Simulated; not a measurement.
# Al3BAs4: from a guess to a relaxed structure, part 2 of 2

The task: take a trial cell of Al3BAs4 to zero force and stress.

DFT PBE, scalar-relativistic, plane waves, PAW. Earlier steps stand in the parts before.

### 4 Relaxation on the finer mesh

The end of the coarse run is made exact in the group found at a tolerance of 0.06 Å and reduced to its primitive cell.

input.yaml reads:

```yaml
crystal:
  lattice:
    - [3.9030116898, 0.0, 0.0]
    - [0.0, 3.8968123179, 5.5270184868]
    - [0.0, -3.8968123179, 5.5270184868]
  atoms:
    - { symbol: Al, position: [0.0, 0.9998298164, 0.5018489997] }
    - { symbol: Al, position: [0.5, 0.4981752496, 0.4981752496] }
    - { symbol: Al, position: [0.0, 0.5018489997, 0.9998298164] }
    - { symbol: B, position: [0.5, 0.9974941214, 0.9974941214] }
    - { symbol: As, position: [0.5, 0.112564623, 0.658683066] }
    - { symbol: As, position: [0.0, 0.107594141, 0.107594141] }
    - { symbol: As, position: [0.0, 0.6238099829, 0.6238099829] }
    - { symbol: As, position: [0.5, 0.658683066, 0.112564623] }
basis:
  ecutwfc: 420
kpoints:
  mp_grid: { grid: [10, 6, 6] }
hamiltonian:
  xc: pbe
scf:
  occupations: { method: gaussian, width: 0.02 }
output:
  forces: true
  stress: true
  eigenvalues: true
  write_density: true
  write_potential: true
  elf: true
  volumetric_format: npy
relax:
  adjacent_minimum: "off"
  f_tol: 0.01
  max_steps: 80
  cell: { stress_tol: 0.05 }
```

On the command line:

```sh
dft run input.yaml --threads 1 --pin off --max-ram 2560MiB --backend cpu --events-out ev --progress --plain --runs-dir out
```

What it wrote:

```text
Warning: RAYON_NUM_THREADS=1 ignored (pool sized by the plan → 1); use --threads N
Engine: dft, aarch64-unknown-linux-gnu
Pseudopotentials: kind: paw
Pseudopotential: Al, paw, valence charge 3, recommended cutoff 420 eV (normal), Al.paw
Pseudopotential: B, paw, valence charge 3, recommended cutoff 420 eV (normal), B.paw
Pseudopotential: As, paw, valence charge 15, recommended cutoff 420 eV (normal), As.paw
Functional definition: PBE
  parameter kappa = 0.804
  parameter beta = 0.06672455060314922
  exchange = pbe_x(kappa = kappa, mu = beta*pi^2/3)
  correlation = pbe_c(beta = beta)
Crystal: 8 atoms, lattice volume = 168.124 Å³
Basis set: ecut = 420 eV, 3339 PW (Γ), exchange–correlation on 54×96×96 points (8 copies of the dense FFT grid, shifted against one another)
Bands: 44, of which v1, the nominal top of the filled ones, is band 36 counted from 1 (35 counted from 0)
Symmetry: 4 space group operations
Space group: Amm2 (ITA 38), of the structure as read, at distance tolerance 5.5e-5 Å
k-points: 78 of 360 (time reversal used)
Non-local potential: Al, projectors of the file, l = 0: 2, l = 1: 2, l = 2: 1
Non-local potential: B, projectors of the file, l = 0: 2, l = 1: 2, l = 2: 1
Non-local potential: As, projectors of the file, l = 0: 2, l = 1: 2, l = 2: 3, l = 3: 1
PAW form: soft (Blöchl's): semilocal exchange-correlation on the pseudo side does not see the compensation charge
PAW one-centre angular grid: Al, 110 points (default); XC on 64 Gauss nodes
PAW one-centre angular grid: B, 110 points (default); XC on 64 Gauss nodes
PAW one-centre angular grid: As, 590 points (default); XC on 64 Gauss nodes
Initial density: superposition of atomic densities (neutral atoms: chi_scale 0, normalization atom), corrected by the library's trained network
Initial wavefunctions: pseudopotential atomic-orbital guess
Functional: x = pbe(κ = 0.804, μ = 0.2195149727645171), c = pbe(β = 0.06672455060314922)
SCF iter   1: F=—  HF=-21194.700259 eV  |F-HF|=—  |Δ(HF+E_count)|=         —  Δρ=2.11e-3  dr2=2.18e-2  ethr=1.77e-3  ⟨swp⟩=6.9  Hψ=14117  notcnv=0  defer=5
preconditioner: auto → Resta (q_TF=auto, 2.369 Å⁻¹)  ε∞=4.6  [insulator: Δε(μ)=0.473 eV  Ē_g=8.480 eV  σ=0.020 eV  W_gap=1.00  n_scr=36 (ndim 8)  ℏωp=16.2 eV  f_vac=0.008  D(μ)=0.00/eV (n_scr^D=0)  ε∞_Penn≈4.6]
SCF iter   2: F=—  HF=-21194.695238 eV  |F-HF|=—  |Δ(HF+E_count)|=   5.02e-3  Δρ=8.66e-4  dr2=2.87e-3  ethr=3.02e-5  ⟨swp⟩=3.0  Hψ=4907  notcnv=0  defer=195
SCF iter   3: F=—  HF=-21194.694912 eV  |F-HF|=—  |Δ(HF+E_count)|=   3.25e-4  Δρ=2.80e-4  dr2=1.84e-4  ethr=3.98e-6  ⟨swp⟩=2.0  Hψ=4591  notcnv=0  defer=195
SCF iter   4: F=—  HF=-21194.694927 eV  |F-HF|=—  |Δ(HF+E_count)|=   1.49e-5  Δρ=1.28e-4  dr2=4.29e-5  ethr=2.55e-7  ⟨swp⟩=2.0  Hψ=5941  notcnv=0  defer=195
SCF iter   5: F=—  HF=-21194.695081 eV  |F-HF|=—  |Δ(HF+E_count)|=   1.54e-4  Δρ=4.88e-5  dr2=5.96e-6  ethr=5.96e-8  ⟨swp⟩=2.0  Hψ=6045  notcnv=0  defer=195
SCF iter   6: F=—  HF=-21194.695089 eV  |F-HF|=—  |Δ(HF+E_count)|=   7.05e-6  Δρ=1.28e-5  dr2=4.29e-7  ethr=8.28e-9  ⟨swp⟩=2.0  Hψ=4485  notcnv=0  defer=195
SCF iter   7: F=-21194.695089 eV  HF=-21194.695089 eV  |F-HF|=3.22e-8  |Δ(HF+E_count)|=   5.61e-7  Δρ=3.21e-6  dr2=3.24e-8  ethr=1.39e-10  ⟨swp⟩=13.5  Hψ=23991  notcnv=0
SCF 1 converged in 7 iterations: F = -21194.695089 eV  dr2 = 3.24e-8
relax step   1: F+E_penalty+E_count = -21194.69508906 eV  Δ(F+E_penalty+E_count) = +0.000e0 eV  max|allowed force component| = 2.250e-2 eV/Å  Δτ_max = 0.0000 Å  P = +0.114 GPa  Ω = 168.124 Å³  (7 SCF iters, dr2 threshold 1.00e-7 eV, accepted)
Crystal: 8 atoms, lattice volume = 168.347 Å³
Basis set: ecut = 420 eV, 3315 PW (Γ), exchange–correlation on 54×96×96 points (8 copies of the dense FFT grid, shifted against one another)
Initial density: handed on by an earlier stage of this run
Initial wavefunctions: those handed on with the density
iter 1 solved again at ethr=1.02e-6 eV; its pass at ethr=3.10e-3 eV (dr2=7.33e-4 eV) is discarded
SCF iter   1: F=—  HF=-21194.696769 eV  |F-HF|=—  |Δ(HF+E_count)|=         —  Δρ=7.08e-4  dr2=1.12e-3  ethr=1.02e-6  ⟨swp⟩=3.0  Hψ=16493  notcnv=0
preconditioner: auto → Resta (q_TF=auto, 2.368 Å⁻¹)  ε∞=4.6  [insulator: Δε(μ)=0.397 eV  Ē_g=8.475 eV  σ=0.020 eV  W_gap=1.00  n_scr=36 (ndim 8)  ℏωp=16.2 eV  f_vac=0.006  D(μ)=0.00/eV (n_scr^D=0)  ε∞_Penn≈4.6]
SCF iter   2: F=—  HF=-21194.696604 eV  |F-HF|=—  |Δ(HF+E_count)|=   1.66e-4  Δρ=4.14e-4  dr2=3.66e-4  ethr=1.02e-6  ⟨swp⟩=2.0  Hψ=3830  notcnv=0
SCF iter   3: F=—  HF=-21194.696682 eV  |F-HF|=—  |Δ(HF+E_count)|=   7.83e-5  Δρ=7.30e-5  dr2=1.65e-5  ethr=5.08e-7  ⟨swp⟩=2.0  Hψ=4650  notcnv=0
SCF iter   4: F=—  HF=-21194.696679 eV  |F-HF|=—  |Δ(HF+E_count)|=   2.56e-6  Δρ=2.68e-5  dr2=1.45e-6  ethr=2.30e-8  ⟨swp⟩=2.0  Hψ=6240  notcnv=0
SCF iter   5: F=-21194.696680 eV  HF=-21194.696680 eV  |F-HF|=6.74e-8  |Δ(HF+E_count)|=   2.66e-7  Δρ=1.10e-5  dr2=2.54e-7  ethr=7.59e-10  ⟨swp⟩=10.5  Hψ=30013  notcnv=0
SCF 2 converged in 5 iterations: F = -21194.696680 eV  dr2 = 2.54e-7
relax step   2: F+E_penalty+E_count = -21194.69667962 eV  Δ(F+E_penalty+E_count) = -1.591e-3 eV  max|allowed force component| = 1.113e-1 eV/Å  Δτ_max = 0.0074 Å  P = -0.017 GPa  Ω = 168.347 Å³  energy of the carried Pulay correction = -5.474e-5 eV  (5 SCF iters, dr2 threshold 5.46e-7 eV, accepted)
Crystal: 8 atoms, lattice volume = 168.277 Å³
Basis set: ecut = 420 eV, 3323 PW (Γ), exchange–correlation on 54×96×96 points (8 copies of the dense FFT grid, shifted against one another)
iter 1 solved again at ethr=1.54e-7 eV; its pass at ethr=3.10e-3 eV (dr2=1.11e-4 eV) is discarded
SCF iter   1: F=—  HF=-21194.697820 eV  |F-HF|=—  |Δ(HF+E_count)|=         —  Δρ=2.95e-4  dr2=1.42e-4  ethr=1.54e-7  ⟨swp⟩=2.7  Hψ=16274  notcnv=0
preconditioner: auto → Resta (q_TF=auto, 2.368 Å⁻¹)  ε∞=4.6  [insulator: Δε(μ)=0.400 eV  Ē_g=8.477 eV  σ=0.020 eV  W_gap=1.00  n_scr=36 (ndim 8)  ℏωp=16.2 eV  f_vac=0.006  D(μ)=0.00/eV (n_scr^D=0)  ε∞_Penn≈4.6]
SCF iter   2: F=—  HF=-21194.697945 eV  |F-HF|=—  |Δ(HF+E_count)|=   1.26e-4  Δρ=1.72e-4  dr2=5.07e-5  ethr=1.54e-7  ⟨swp⟩=1.1  Hψ=3436  notcnv=0
SCF iter   3: F=—  HF=-21194.697937 eV  |F-HF|=—  |Δ(HF+E_count)|=   8.24e-6  Δρ=1.78e-5  dr2=7.94e-7  ethr=7.04e-8  ⟨swp⟩=2.0  Hψ=4632  notcnv=0
SCF iter   4: F=-21194.697937 eV  HF=-21194.697937 eV  |F-HF|=1.16e-7  |Δ(HF+E_count)|=   1.16e-7  Δρ=7.50e-6  dr2=1.21e-7  ethr=1.08e-9  ⟨swp⟩=10.4  Hψ=29353  notcnv=0
SCF 3 converged in 4 iterations: F = -21194.697937 eV  dr2 = 1.21e-7
  Residual-converged pass: ⟨swp⟩=1.0  Hψ=3747  notcnv=0  max |occ|·‖R‖ = 7.1e-9 eV (tolerance 1.0e-8 eV)  dr2=1.21e-7  dr2_onsite=1.80e-7  max |Δocc| = 4.8e-54
relax step   3: F+E_penalty+E_count = -21194.69793726 eV  Δ(F+E_penalty+E_count) = -1.258e-3 eV  max|allowed force component| = 1.589e-2 eV/Å  Δτ_max = 0.0072 Å  P = +0.010 GPa  Ω = 168.277 Å³  energy of the carried Pulay correction = -3.742e-5 eV  (4 SCF iters, dr2 threshold 7.74e-7 eV, accepted)
Crystal: 8 atoms, lattice volume = 168.290 Å³
iter 1 solved again at ethr=2.60e-9 eV; its pass at ethr=3.10e-3 eV (dr2=1.87e-6 eV) is discarded
SCF iter   1: F=—  HF=-21194.697817 eV  |F-HF|=—  |Δ(HF+E_count)|=         —  Δρ=3.67e-5  dr2=2.10e-6  ethr=2.60e-9  ⟨swp⟩=2.5  Hψ=15170  notcnv=0
SCF iter   2: F=—  HF=-21194.697959 eV  |F-HF|=—  |Δ(HF+E_count)|=   1.42e-4  Δρ=2.00e-5  dr2=5.60e-7  ethr=2.60e-9  ⟨swp⟩=2.2  Hψ=4848  notcnv=0
SCF iter   3: F=—  HF=-21194.697959 eV  |F-HF|=—  |Δ(HF+E_count)|=   7.28e-9  Δρ=5.19e-6  dr2=5.11e-8  ethr=7.77e-10  ⟨swp⟩=2.0  Hψ=4865  notcnv=0
SCF iter   4: F=-21194.697959 eV  HF=-21194.697959 eV  |F-HF|=2.41e-9  |Δ(HF+E_count)|=   5.83e-9  Δρ=1.59e-6  dr2=6.45e-9  ethr=2.19e-11  ⟨swp⟩=7.6  Hψ=19354  notcnv=0
SCF 4 converged in 4 iterations: F = -21194.697959 eV  dr2 = 6.45e-9
relax step   4: F+E_penalty+E_count = -21194.69795944 eV  Δ(F+E_penalty+E_count) = -2.218e-5 eV  max|allowed force component| = 7.535e-3 eV/Å  Δτ_max = 0.0005 Å  P = +0.003 GPa  Ω = 168.290 Å³  energy of the carried Pulay correction = -4.057e-5 eV  (4 SCF iters, dr2 threshold 1.58e-8 eV, accepted)
Initial wavefunctions: pseudopotential atomic-orbital guess (no wavefunctions were taken with the density)
iter 1 solved again at ethr=4.53e-8 eV; its pass at ethr=3.10e-3 eV (dr2=3.26e-5 eV) is discarded
SCF iter   1: F=—  HF=-21194.697868 eV  |F-HF|=—  |Δ(HF+E_count)|=         —  Δρ=8.01e-6  dr2=2.10e-8  ethr=4.53e-8  ⟨swp⟩=3.1  Hψ=22404  notcnv=0
SCF iter   2: F=—  HF=-21194.698011 eV  |F-HF|=—  |Δ(HF+E_count)|=   1.43e-4  Δρ=4.08e-6  dr2=6.07e-9  ethr=2.91e-11  ⟨swp⟩=3.0  Hψ=7118  notcnv=0
SCF iter   3: F=—  HF=-21194.698011 eV  |F-HF|=—  |Δ(HF+E_count)|=   2.11e-7  Δρ=1.91e-6  dr2=1.83e-9  ethr=8.43e-12  ⟨swp⟩=2.0  Hψ=4537  notcnv=0
SCF iter   4: F=—  HF=-21194.698011 eV  |F-HF|=—  |Δ(HF+E_count)|=   5.10e-8  Δρ=2.36e-7  dr2=1.22e-10  ethr=2.54e-12  ⟨swp⟩=2.0  Hψ=4680  notcnv=0
SCF iter   5: F=-21194.698011 eV  HF=-21194.698011 eV  |F-HF|=2.11e-10  |Δ(HF+E_count)|=  1.64e-10  Δρ=1.61e-7  dr2=3.01e-11  ethr=1.00e-12  ⟨swp⟩=5.9  Hψ=15180  notcnv=0
SCF 5 converged in 5 iterations: F = -21194.698011 eV  dr2 = 3.01e-11
relax step   5: F+E_penalty+E_count = -21194.69801101 eV  Δ(F+E_penalty+E_count) = -5.157e-5 eV  max|allowed force component| = 7.536e-3 eV/Å  Δτ_max = 0.0000 Å  P = +0.004 GPa  Ω = 168.290 Å³  stress off target by 2.11e-2 GPa  SCF on the basis re-selected at this cell (its energy is not comparable with the rows above)  (5 SCF iters)
basis re-selected at this cell: Δ(F+E_penalty+E_count) = -5.157e-5 eV, ΔP = +0.001 GPa vs the last step (what re-selecting the basis moved, of the pressure what is left beyond the Pulay correction that the steps carried, after the strain that the cell walked since its last selection, with what the two solves' SCF thresholds leave and, on support functions, any second-order correction that the steps lacked; it is no measure of the basis error at this ecutwfc). This SCF's stress stands 2.11e-2 GPa from its target on what of the cell is left free (relax.cell.stress_tol is 5.00e-2 GPa) and its largest allowed force component is 7.54e-3 eV/Å (relax.f_tol is 1.00e-2 eV/Å): within both
SCF converged after 5 iterations
Free energy (F): -21194.698011 eV
Harris-Foulkes:  -21194.698011 eV  (|F-HF|=2.11e-10)
Internal energy: -21194.698011 eV  (E = F + TS)
E sigma→0 (E₀):  -21194.698011 eV
Fermi energy:    7.287560 eV
--- Per-component energies (eV) ---
  E_band       = -1052.346853
  E_kinetic    = 524.768865
  E_local      = -8344.458021  (includes V_loc(G=0)·N_el)
  E_nonlocal   = -2637.536253
  E_hartree    = 4466.890716
  E_xc         = -465.865924
  E_vxc        = -439.152890  (∫ρ·V_xc dr)
  E_paw        = -8824.065615  (= ΣΔE_a)
  E_vpaw       = 910.250183  (= ΣTr[D̂ρ^β])
  E_aug_tail   = 0.000020  (compensation charges beyond the density's cutoff)
  E_ewald      = -5914.431799
  E_smearing   = -0.000000  (= −TS)
  E_closure    = -0.000000  (closes the sum)
  Σ components = -21194.698011   (vs F -21194.698011, Δ=0.00e0)
--- Forces (eV/Å), atoms counted from 1 ---
  atom   1  Al     0.00000000    -0.00151808     0.00390669
  atom   2  Al     0.00000000     0.00000000    -0.00013936
  atom   3  Al     0.00000000     0.00151808     0.00390669
  atom   4  B      0.00000000     0.00000000     0.00753598
  atom   5  As    -0.00000000     0.00446989    -0.00567160
  atom   6  As    -0.00000000    -0.00000000    -0.00287008
  atom   7  As    -0.00000000    -0.00000000    -0.00099581
  atom   8  As    -0.00000000    -0.00446989    -0.00567160
  max |Σ_I F_I| component: 9.01e-7 eV/Å
--- Stress (GPa, compression-positive) ---
       -0.021087       0.000000       0.000000
        0.000000       0.020754       0.000000
        0.000000       0.000000       0.011028
  P = ⅓ Tr σ = 0.0036 GPa (0.036 kbar)
--- Band table (eV; the first three rows and the last of 78) ---
  k-point 0: bands = ["-28.2383", "-28.2377", "-28.2015", "-28.2014", "-28.1886", "-27.8628", "-27.8607", "-27.8492", "-27.8466", "-27.8461", "-27.8455", "-27.8189", "-27.8186", "-27.8185", "-27.8181", "-27.4199", "-27.4185", "-27.4167", "-27.4079", "-27.4035", "-5.5841", "-3.9186", "-3.8321", "-3.2338", "0.2348", "0.9792", "1.1822", "4.1976", "4.2343", "5.6453", "5.7314", "5.9048", "6.3118", "6.8953", "6.9415", "7.0876", "7.4875", "8.1834", "9.1625", "9.2153", "9.5396", "10.4613", "10.4620", "10.6781"]
  k-point 1: bands = ["-28.2383", "-28.2377", "-28.2015", "-28.2014", "-28.1886", "-27.8628", "-27.8607", "-27.8491", "-27.8467", "-27.8461", "-27.8455", "-27.8189", "-27.8186", "-27.8185", "-27.8181", "-27.4199", "-27.4185", "-27.4167", "-27.4079", "-27.4035", "-5.5178", "-4.0806", "-3.8012", "-3.2827", "0.3745", "1.1767", "1.3687", "3.9771", "4.2447", "5.2225", "5.6796", "5.8372", "6.1224", "6.2909", "6.8478", "7.0024", "7.7658", "8.5207", "9.3697", "9.6017", "9.9658", "10.5482", "10.5906", "10.8477"]
  k-point 2: bands = ["-28.2383", "-28.2377", "-28.2015", "-28.2014", "-28.1886", "-27.8627", "-27.8608", "-27.8490", "-27.8469", "-27.8460", "-27.8455", "-27.8188", "-27.8186", "-27.8185", "-27.8181", "-27.4199", "-27.4185", "-27.4167", "-27.4079", "-27.4035", "-5.3377", "-4.4221", "-3.7220", "-3.4090", "0.6465", "1.5389", "2.0017", "3.5810", "4.3376", "4.3576", "4.8510", "5.5240", "5.9126", "6.3215", "6.6784", "6.8091", "7.9547", "9.0832", "9.8635", "9.9984", "10.2779", "10.8502", "10.9369", "11.3207"]
  k-point 77: bands = ["-28.2388", "-28.2357", "-28.2019", "-28.2014", "-28.1882", "-27.8623", "-27.8602", "-27.8491", "-27.8466", "-27.8465", "-27.8460", "-27.8190", "-27.8186", "-27.8173", "-27.8170", "-27.4199", "-27.4192", "-27.4151", "-27.4072", "-27.4040", "-4.1435", "-3.7735", "-3.2373", "-3.1932", "0.0051", "0.9705", "1.1446", "1.4101", "4.0160", "4.1202", "4.3411", "4.6597", "5.6570", "5.9413", "6.0190", "6.2554", "8.0240", "8.0513", "8.3694", "8.9658", "9.1803", "9.2246", "11.0995", "11.3364"]
--- Relaxed structure (4 steps of the walk, 4 accepted, 1 SCFs on fresh bases) ---
  F+E_penalty+E_count = -21194.69801101 eV   max|allowed force component| = 7.536e-3 eV/Å   (the final SCF, on the basis selected at the relaxed cell)
  cell:  # Å, volume = 168.2896 Å³
    - [3.8814485539124797, -1.906740634525158e-33, -4.031473352637582e-19]
    - [-5.708931850575942e-19, 3.9031728070596885, 5.554125743497309]
    - [-5.708931850575904e-19, -3.9031728070596885, 5.554125743497309]
  atoms:
    - { symbol: Al, position: [-1.5504203319613467e-19, 0.9993088788687237, 0.5017124960549821] }
    - { symbol: Al, position: [0.5, 0.4979475501093142, 0.4979475501093142] }
    - { symbol: Al, position: [-1.5504203319613505e-19, 0.5017124960549821, 0.9993088788687237] }
    - { symbol: B, position: [0.5, 0.9975378095739333, 0.9975378095739333] }
    - { symbol: As, position: [0.5, 0.1127105030508086, 0.6591730901899846] }
    - { symbol: As, position: [-1.353586708378756e-20, 0.10756544221363128, 0.10756544221363128] }
    - { symbol: As, position: [1.1048330542019127e-19, 0.6240442299386222, 0.6240442299386222] }
    - { symbol: As, position: [0.5, 0.6591730901899846, 0.1127105030508086] }
```

Run time: 4.5 min. Hardware: 1 thread of Arm Neoverse V2, shared host; peak memory 0.67 GiB.

Step by step:

| step | E - E(step 1) (eV/cell) | largest force component (eV/Å) | pressure (GPa) | volume (Å³) |
| --- | --- | --- | --- | --- |
| 1 | 0.0000 | 0.0225 | 0.11 | 168.12 |
| 2 | -0.0016 | 0.1113 | -0.02 | 168.35 |
| 3 | -0.0028 | 0.0159 | 0.01 | 168.28 |
| 4 | -0.0029 | 0.0075 | 0.00 | 168.29 |
| 5 | -0.0029 | 0.0075 | 0.00 | 168.29 |

Step 1 is the start. Step 5 repeats the geometry before it on a plane-wave basis chosen anew for that cell, so its energy need not be comparable with the rows above.

Lengths and angles in the start's conventional setting:

|  | before | after | change |
| --- | --- | --- | --- |
| a (Å) | 3.903 | 3.881 | -0.6 % |
| b (Å) | 7.794 | 7.806 | +0.2 % |
| c (Å) | 11.054 | 11.108 | +0.5 % |
| volume (Å³/atom) | 21.02 | 21.04 | +0.1 % |
| shortest distance (Å) | 2.158 | 2.161 | +0.1 % |
| space group (0.01 Å) | Amm2 | Amm2 | same |

The run keeps the 4 symmetry operations of the start, so it could not have lowered the symmetry.

Axes a, b and c in the maps are those of this run's conventional cell (a, b, c = 3.881, 7.806, 11.108 Å).

Density in a lattice plane of the grid's cell (edges 7.81 and 11.11 Å, at 0.500 of the third edge), which holds Al and B and As.

Values in e/Å³, 12 rows by 8 columns:
```
 0.35  0.85 12.43  0.45  0.16  0.45 12.43  0.85
 0.06  0.44  3.38  0.19  0.04  0.19  3.38  0.44
 0.02  0.07  0.14  0.04  0.02  0.04  0.14  0.07
 0.06  0.04  0.02  0.03  0.04  0.03  0.02  0.04
 0.19  0.08  0.03  0.08  0.27  0.08  0.03  0.08
 0.06  0.23  0.22  0.36  0.23  0.36  0.22  0.23
 0.16  0.45 12.43  0.85  0.35  0.85 12.43  0.45
 0.04  0.19  3.38  0.44  0.06  0.44  3.38  0.19
 0.02  0.04  0.14  0.07  0.02  0.07  0.14  0.04
 0.04  0.03  0.02  0.04  0.06  0.04  0.02  0.03
 0.27  0.08  0.03  0.08  0.19  0.08  0.03  0.08
 0.23  0.36  0.22  0.23  0.06  0.23  0.22  0.36
```
Columns run along the first of these edges and rows up along the second, over one cell in 8 and 12 even steps from the bottom left corner. Atoms in the plane (fractional): Al at (0.00, 0.50), Al at (0.50, 1.00), B at (0.00, 1.00), B at (0.50, 0.50), As at (0.23, 0.89), As at (0.73, 0.39), As at (0.27, 0.39), As at (0.77, 0.89).

ELF in the same plane.

Ten even steps from '0' (0.01) to '9' (0.92):
```
4986689606986689
5762168737861267
1463255313552364
0267652000256762
0024530000035420
0000100000001000
1100000000000001
3310001353100013
0122113555311221
2077667404766770
0698668949866896
3786126757621687
1355236414632553
0025676202676520
0003542000245300
0000100000001000
0000000111000000
5310001333100013
5531122101221135
0476677020776674
```
Columns run along the first of these edges and rows up along the second, over one cell in 16 and 20 even steps from the bottom left corner. Atoms in the plane (fractional): Al at (0.00, 0.50), Al at (0.50, 1.00), B at (0.00, 1.00), B at (0.50, 0.50), As at (0.23, 0.89), As at (0.73, 0.39), As at (0.27, 0.39), As at (0.77, 0.89).

Both are smooth fields of the valence electrons: close to the nuclei they are not physical.

The highest ELF values outside the cores: 0.93 on the Al–As line, 1.0 Å from Al; 0.90 on the B–As line, 0.9 Å from B.

### 5 Changing settings: ecutrho_ratio 6, basis.precision f64, eigensolver.kind davidson, lower_state_search standard

input.yaml reads:

```yaml
crystal:
  lattice:
    - [3.8814485539, 0.0, 0.0]
    - [0.0, 3.9031728071, 5.5541257435]
    - [0.0, -3.9031728071, 5.5541257435]
  atoms:
    - { symbol: Al, position: [0.0, 0.9993088789, 0.5017124961] }
    - { symbol: Al, position: [0.5, 0.4979475501, 0.4979475501] }
    - { symbol: Al, position: [0.0, 0.5017124961, 0.9993088789] }
    - { symbol: B, position: [0.5, 0.9975378096, 0.9975378096] }
    - { symbol: As, position: [0.5, 0.1127105031, 0.6591730902] }
    - { symbol: As, position: [0.0, 0.1075654422, 0.1075654422] }
    - { symbol: As, position: [0.0, 0.6240442299, 0.6240442299] }
    - { symbol: As, position: [0.5, 0.6591730902, 0.1127105031] }
basis:
  ecutwfc: 420
  ecutrho_ratio: 6
  precision: f64
kpoints:
  mp_grid: { grid: [10, 6, 6] }
hamiltonian:
  xc: pbe
scf:
  occupations: { method: gaussian, width: 0.02 }
  eigensolver: { kind: davidson }
  lower_state_search: standard
output:
  forces: true
  eigenvalues: true
  stress: true
```

On the command line:

```sh
dft run input.yaml --threads 1 --pin off --max-ram 2560MiB --backend cpu --events-out ev --progress --plain --runs-dir out
```

What it wrote, shortened:

```text
Warning: RAYON_NUM_THREADS=1 ignored (pool sized by the plan → 1); use --threads N
[...]
Pseudopotentials: kind: paw
Pseudopotential: Al, paw, valence charge 3, recommended cutoff 420 eV (normal), Al.paw
Pseudopotential: B, paw, valence charge 3, recommended cutoff 420 eV (normal), B.paw
Pseudopotential: As, paw, valence charge 15, recommended cutoff 420 eV (normal), As.paw
Functional definition: PBE
[...]
Crystal: 8 atoms, lattice volume = 168.290 Å³
[...]
  atom   5  As     0.00000000     0.00450412    -0.00569710
  atom   6  As     0.00000000     0.00000000    -0.00283548
  atom   7  As     0.00000000     0.00000000    -0.00099144
  atom   8  As     0.00000000    -0.00450412    -0.00569710
[...]
--- Stress (GPa, compression-positive) ---
       -0.021134       0.000000       0.000000
        0.000000       0.020706       0.000000
        0.000000       0.000000       0.010950
  P = ⅓ Tr σ = 0.0035 GPa (0.035 kbar)
--- Band table (eV; the first three rows and the last of 78) ---
[...]
```

It took 81 s on 1 thread of Arm Neoverse V2, shared host; peak memory 0.6 GiB.

| run | ending | energy change | pressure (GPa) | gap (eV) | force (eV/Å) | cycles | time |
| --- | --- | --- | --- | --- | --- | --- | --- |
| step 4 | converged | 0 | 0.0 | 0.40 | 0.01 | - | 4.5 min |
| variant | converged | 0.0 meV/atom | 0.0 | 0.40 | 0.01 | 7 | 81 s |

Changing the numerical grids, arithmetic precision, solver and search for lower states hardly moves the energy: 0.0 meV/atom.

### 6 Outcome

What follows sums up all 2 parts. Changes of volume or cell count from the first structure of part 1.

| quantity | value |
| --- | --- |
| symmetry at the end (tolerance 0.02 Å) | space group Amm2 (No. 38) |
| conventional cell | a = 3.881 Å, b = 7.806 Å, c = 11.108 Å, α = 90.00°, β = 90.00°, γ = 90.00° |
| volume | 21.04 Å³/atom |
| energy over the elements | -0.22 eV/atom |
| gap on the mesh | 0.40 eV |

The space group Amm2 (No. 38) is kept, and the volume per atom grows by 12.1 % from the first guess. It lies below the elements, which doesn't yet make it stable: competing phases were not computed in this session. No finished test with a distortion of lower symmetry is shown, so the end may be a saddle point.
